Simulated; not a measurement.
# K2CuAuF6: the cost of one run

Computed with an electronic-structure code (DFT PBE+U, scalar-relativistic, plane waves, PAW, unless a step's input says otherwise).

## 1. The starting structure

The structure is cubic, space group Fm-3m (No. 225). The conventional cell has a = 8.543 Å, b = 8.543 Å, c = 8.543 Å, α = 90.00°, β = 90.00°, γ = 90.00°. Around K (site symmetry -43m) lie 12 F at 3.02 Å. Cu (site symmetry m-3m) has 6 F at 2.01 Å as nearest neighbours. Around Au (site symmetry m-3m) lie 6 F at 2.27 Å. F (site symmetry 4mm) is surrounded by 1 Cu at 2.01 Å and 1 Au at 2.27 Å.

Structure file:

```cif
data_structure
_symmetry_space_group_name_H-M 'P 1'
_symmetry_Int_Tables_number 1
_cell_length_a 6.0408
_cell_length_b 6.0408
_cell_length_c 6.0408
_cell_angle_alpha 60.000
_cell_angle_beta 60.000
_cell_angle_gamma 60.000
_cell_volume 155.87
loop_
_atom_site_label
_atom_site_type_symbol
_atom_site_fract_x
_atom_site_fract_y
_atom_site_fract_z
_atom_site_occupancy
K1 K 0.75000 0.75000 0.75000 1
K2 K 0.25000 0.25000 0.25000 1
Cu1 Cu 0.50000 0.50000 0.50000 1
Au1 Au 0.00000 0.00000 0.00000 1
F1 F 0.73481 0.26519 0.26519 1
F2 F 0.26519 0.26519 0.73481 1
F3 F 0.26519 0.73481 0.73481 1
F4 F 0.26519 0.73481 0.26519 1
F5 F 0.73481 0.26519 0.73481 1
F6 F 0.73481 0.73481 0.26519 1
```

The structure comes from the Materials Project (structure only).

## 2. Ground state at the listed geometry

input.yaml reads:

```yaml
crystal:
  lattice:
    - [0.0, 4.27148, 4.27148]
    - [4.27148, 0.0, 4.27148]
    - [4.27148, 4.27148, 0.0]
  atoms:
    - { symbol: K, position: [0.75, 0.75, 0.75] }
    - { symbol: K, position: [0.25, 0.25, 0.25] }
    - { symbol: Cu, position: [0.5, 0.5, 0.5] }
    - { symbol: Au, position: [0.0, 0.0, 0.0] }
    - { symbol: F, position: [0.734811, 0.265189, 0.265189] }
    - { symbol: F, position: [0.265189, 0.265189, 0.734811] }
    - { symbol: F, position: [0.265189, 0.734811, 0.734811] }
    - { symbol: F, position: [0.265189, 0.734811, 0.265189] }
    - { symbol: F, position: [0.734811, 0.265189, 0.734811] }
    - { symbol: F, position: [0.734811, 0.734811, 0.265189] }
basis:
  ecutwfc: 420
  fft_grid_basis: typed
kpoints:
  mp_grid: { grid: [6, 6, 6] }
hamiltonian:
  xc: pbe
  hubbard: { sites: [{ species: Cu, l: d, u_eff: 4.0 }] }
  pseudopotentials: { kind: paw }
scf:
  occupations: { method: gaussian, width: 0.05 }
output:
  forces: true
  stress: true
  eigenvalues: true
  bader: true
  write_density: true
  volumetric_format: npy
  elf: true
```

Launch:

```console
$ dft run input.yaml --threads 2 --pin off --max-ram 4096MiB --backend cpu --events-out ev --progress --plain --runs-dir out
```

Q: Estimate wall time and peak memory on 2 threads of Arm Neoverse N1, shared host.

About 61 s, with a peak of 0.6 GiB.
